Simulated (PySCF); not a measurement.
# C6H10OSi: a tour of settings, part 2 of 2

PySCF 2.14.0. Atoms count from 0. Earlier steps stand in the parts before.

## 5. Nuclear shieldings: X3LYP/6-31G*

Job settings and geometry (Å):

```
{"job": {"kind": "nmr", "xc": "X3LYP", "basis": "6-31G*", "pop": true, "scf": {"damp": 0.2}, "grid": 1}, "charge": 0, "multiplicity": 1}
C     -2.792232    -0.487601    -0.149754
C     -1.952233     0.786961    -0.058539
C     -0.517594     0.465654     0.198529
C      0.107289     0.346130     1.406336
O      1.400246     0.023510     1.251642
C      1.642106    -0.078067    -0.079236
Si     3.389533    -0.483108    -0.609613
C      0.485196     0.183507    -0.762398
H     -2.427922    -1.124079    -0.952787
H     -2.734635    -1.044800     0.782588
H     -3.833986    -0.243144    -0.344093
H     -2.334864     1.414820     0.748866
H     -2.034276     1.342737    -0.995029
H     -0.253976     0.469396     2.409012
H      4.294563     0.561329    -0.124630
H      3.400010    -0.530165    -2.071357
H      3.787195    -1.775214    -0.047147
H      0.366819     0.178452    -1.827376
```

Level: GIAO X3LYP/6-31G* NMR shielding, non-relativistic, gas phase.

What it wrote:

```text
damping 0.20 in the first 6 cycles
final grid: 67392 points
cycle   1  E = -599.0836414545  dE =  1.148e+00  |g| = 5.248e-01  |ddm| = 4.049e+00
cycle   2  E = -599.1094982496  dE = -2.586e-02  |g| = 4.391e-01  |ddm| = 8.524e-01
cycle   3  E = -599.1151893781  dE = -5.691e-03  |g| = 4.247e-01  |ddm| = 6.782e-01
cycle   4  E = -599.1125497310  dE =  2.640e-03  |g| = 4.498e-01  |ddm| = 6.072e-01
cycle   5  E = -599.1064339537  dE =  6.116e-03  |g| = 4.932e-01  |ddm| = 6.134e-01
cycle   6  E = -599.0011015924  dE =  1.053e-01  |g| = 8.920e-01  |ddm| = 9.030e-01
cycle   7  E = -598.7504183765  dE =  2.507e-01  |g| = 1.460e+00  |ddm| = 1.522e+00
cycle   8  E = -599.1467394724  dE = -3.963e-01  |g| = 1.328e-01  |ddm| = 9.909e-01
cycle   9  E = -599.1491356179  dE = -2.396e-03  |g| = 8.871e-02  |ddm| = 2.066e-01
cycle  10  E = -599.1512334594  dE = -2.098e-03  |g| = 5.225e-03  |ddm| = 9.792e-02
cycle  11  E = -599.1512397297  dE = -6.270e-06  |g| = 2.344e-03  |ddm| = 7.549e-03
cycle  12  E = -599.1512409885  dE = -1.259e-06  |g| = 6.275e-04  |ddm| = 2.306e-03
cycle  13  E = -599.1512410661  dE = -7.754e-08  |g| = 3.299e-04  |ddm| = 7.381e-04
cycle  14  E = -599.1512410907  dE = -2.462e-08  |g| = 6.812e-05  |ddm| = 3.402e-04
cycle  15  E = -599.1512410917  dE = -1.050e-09  |g| = 2.602e-05  |ddm| = 9.618e-05
cycle  16  E = -599.1512410919  dE = -1.735e-10  |g| = 3.426e-06  |ddm| = 2.951e-05
converged SCF energy = -599.1512410919

GIAO shielding tensors (ppm)
atom      isotropic    diamagn.    paramagn.     s11        s22        s33       span
  0 C      171.436     246.197     -74.761    158.479    165.768    190.061     31.582
  1 C      170.434     247.738     -77.304    161.579    172.317    177.406     15.827
  2 C       69.273     250.791    -181.518      1.353     46.890    159.576    158.223
  3 C       55.082     260.793    -205.710    -12.721     63.438    114.530    127.251
  4 O       50.117     399.731    -349.613    -75.638    -34.772    260.762    336.400
  5 C       53.550     254.054    -200.504     -7.585     49.247    118.987    126.572
  6 Si     471.793     884.071    -412.278    450.282    470.798    494.298     44.016
  7 C       71.859     261.273    -189.414    -16.618     79.918    152.278    168.897
  8 H       31.248      30.587       0.662     27.085     30.806     35.854      8.769
  9 H       31.420      30.326       1.094     27.432     30.581     36.246      8.814
 10 H       31.164      28.972       2.192     27.330     28.161     37.999     10.669
 11 H       29.829      30.353      -0.524     25.448     29.207     34.832      9.383
 12 H       30.007      30.856      -0.849     25.784     29.369     34.867      9.083
 13 H       25.118      32.120      -7.002     22.402     25.236     27.716      5.314
 14 H       27.984      29.421      -1.437     24.770     26.174     33.010      8.240
 15 H       28.128      30.153      -2.025     24.472     27.509     32.404      7.932
 16 H       27.969      29.907      -1.938     24.786     26.190     32.929      8.143
 17 H       26.017      33.513      -7.496     23.885     24.582     29.583      5.698
```

It took 18 s on 1 thread of Arm Neoverse V1, shared host; peak memory 0.68 GiB.

This run: δ C5 138.6, C3 137.1, C2 122.9, C7 120.3, H13 7.38, H17 6.48 ppm.

## 6. NMR shieldings: PBE0/STO-3G in methanol

Same as in step 5 but for these lines:

```diff
@@ -1,2 +1,2 @@
-{"job": {"kind": "nmr", "xc": "X3LYP", "basis": "6-31G*", "pop": true, "scf": {"damp": 0.2}, "grid": 1}, "charge": 0, "multiplicity": 1}
+{"job": {"kind": "nmr", "xc": "PBE0", "basis": "STO-3G", "solvent": "methanol", "pop": false, "scf": {"guess": "huckel"}, "grid": 4}, "charge": 0, "multiplicity": 1}
 C     -2.792232    -0.487601    -0.149754
```

Method: GIAO PBE0/STO-3G NMR shielding, non-relativistic, IEF-PCM methanol.

What it wrote:

```text
final grid: 385912 points
cycle   1  E = -584.5719027712  dE = -3.152e+00  |g| = 3.855e+00  |ddm| = 1.277e+01
cycle   2  E = -584.6439452798  dE = -7.204e-02  |g| = 3.356e+00  |ddm| = 9.478e+00
cycle   3  E = -590.3255080509  dE = -5.682e+00  |g| = 1.939e+00  |ddm| = 8.081e+00
cycle   4  E = -591.6744582451  dE = -1.349e+00  |g| = 3.862e-01  |ddm| = 3.035e+00
cycle   5  E = -591.6936145439  dE = -1.916e-02  |g| = 2.906e-01  |ddm| = 8.483e-01
cycle   6  E = -591.7219256864  dE = -2.831e-02  |g| = 3.227e-02  |ddm| = 4.132e-01
cycle   7  E = -591.7221328856  dE = -2.072e-04  |g| = 1.889e-02  |ddm| = 5.381e-02
cycle   8  E = -591.7222377394  dE = -1.049e-04  |g| = 2.585e-03  |ddm| = 2.424e-02
cycle   9  E = -591.7222399352  dE = -2.196e-06  |g| = 6.725e-04  |ddm| = 4.423e-03
cycle  10  E = -591.7222400736  dE = -1.384e-07  |g| = 1.661e-04  |ddm| = 1.033e-03
cycle  11  E = -591.7222400823  dE = -8.670e-09  |g| = 3.161e-05  |ddm| = 2.492e-04
cycle  12  E = -591.7222400826  dE = -3.149e-10  |g| = 3.483e-06  |ddm| = 4.308e-05
converged SCF energy = -591.7222400826

GIAO shielding tensors (ppm)
atom      isotropic    diamagn.    paramagn.     s11        s22        s33       span
  0 C      215.545     243.760     -28.215    207.409    209.184    230.043     22.634
  1 C      210.296     244.203     -33.907    198.354    213.594    218.940     20.585
  2 C      129.523     258.523    -129.000     73.972    113.036    201.561    127.589
  3 C      114.158     261.423    -147.265     55.153    122.588    164.733    109.580
  4 O      153.273     379.650    -226.377     -5.616    125.644    339.790    345.406
  5 C      111.939     261.020    -149.080     63.921    106.291    165.606    101.684
  6 Si     601.334     868.872    -267.538    586.307    586.438    631.258     44.952
  7 C      128.602     259.975    -131.374     54.621    132.729    198.455    143.834
  8 H       32.216      31.595       0.621     26.436     31.017     39.196     12.759
  9 H       32.238      31.020       1.218     26.677     30.656     39.381     12.704
 10 H       31.909      28.418       3.491     26.804     27.959     40.965     14.160
 11 H       30.968      30.883       0.084     25.456     28.897     38.550     13.094
 12 H       31.143      31.506      -0.363     25.618     29.058     38.752     13.133
 13 H       26.104      33.087      -6.983     23.318     26.215     28.778      5.461
 14 H       30.722      30.051       0.671     26.660     28.302     37.204     10.545
 15 H       30.621      30.872      -0.251     26.024     29.201     36.638     10.614
 16 H       30.702      30.587       0.115     26.690     28.303     37.111     10.421
 17 H       27.031      35.281      -8.250     23.528     27.559     30.007      6.478
```

Wall time 16 s (1 thread of Arm Neoverse V1, shared host); peak memory 0.75 GiB.

Key values: σ C5 111.9, C3 114.2, C7 128.6, C2 129.5, H13 26.10, H17 27.03 ppm.

## 7. Run by run: NMR shifts

Isotropic shieldings (ppm) of some atoms, chosen among heavy atoms and hydrogens apart, means over like atoms, with basis size and wall time:

```tsv
run	C5	C3	C2	H17	H14	O4	Si6	functions	time
PBE0/pcSseg-1	33.7	35.7	51.1	24.75	27.28	15.7	436.6	193	34 s
X3LYP/6-31G*	53.5	55.1	69.3	26.02	28.03	50.1	471.8	136	18 s
PBE0/STO-3G in methanol	111.9	114.2	129.5	27.03	30.68	153.3	601.3	54	16 s
```

## 8. Summary of results

What follows sums up all 2 parts.

```
                                                              quantity                                               value
                                ¹³C shifts against TMS (PBE0/pcSseg-1)          153.2, 151.2, 135.8, 131.9, 22.9, 22.0 ppm
¹H shifts against TMS (PBE0/pcSseg-1, means over atoms taken as alike)                    7.73, 6.97, 4.43, 2.56, 1.20 ppm
                                ¹⁷O shifts against H2O (PBE0/pcSseg-1)                                           320.4 ppm
                               ²⁹Si shifts against TMS (PBE0/pcSseg-1)                                           -87.5 ppm
                                       lowest singlet (PBE0/def2-SVPD)                         5.72 eV (217 nm), f = 0.284
                                                        lowest triplet                                             3.76 eV
                          largest coupling of the table (OLYP/pcseg-1)  ¹J(Si,H) Si6–H14, -204.5 Hz (mean over like pairs)
                   range of the shielding of Si6 (minimal bases aside)                                  436.6 to 471.8 ppm
                                         property runs in this session     5, of which 0 failed and 1 gave unsound results
```

What this shows: Single values in the summary come from the first sound run of each kind (PBE0/pcSseg-1; PBE0/def2-SVPD; OLYP/pcseg-1), which need not be the best level. At PBE0/pcSseg-1: Shielding is most anisotropic at O4 (span 371 ppm, paramagnetic term -384 ppm). NICS(1)zz of -26 ppm above the planar ring from C2 marks a diatropic (aromatic) ring current. The lowest singlet, at 5.72 eV, is HOMO→LUMO 0.96 and is bright. The lowest triplet lies 1.96 eV below the lowest singlet (triplets in Tamm-Dancoff, singlets in full TDDFT). Of the pairs tabulated at OLYP/pcseg-1, Si6–H14 (mean over like pairs) couples most strongly (-204.5 Hz; Fermi contact -204.6 Hz). Couplings across rotatable bonds belong to this one conformer; where others are populated, the observed values are averages. Leaving out the minimal-basis runs, which are unusable for shieldings: Across the 2 runs the shielding of Si6 moves most, between 436.6 (PBE0/pcSseg-1) and 471.8 ppm (X3LYP/6-31G*). Couplings from bases without tight functions are rough.
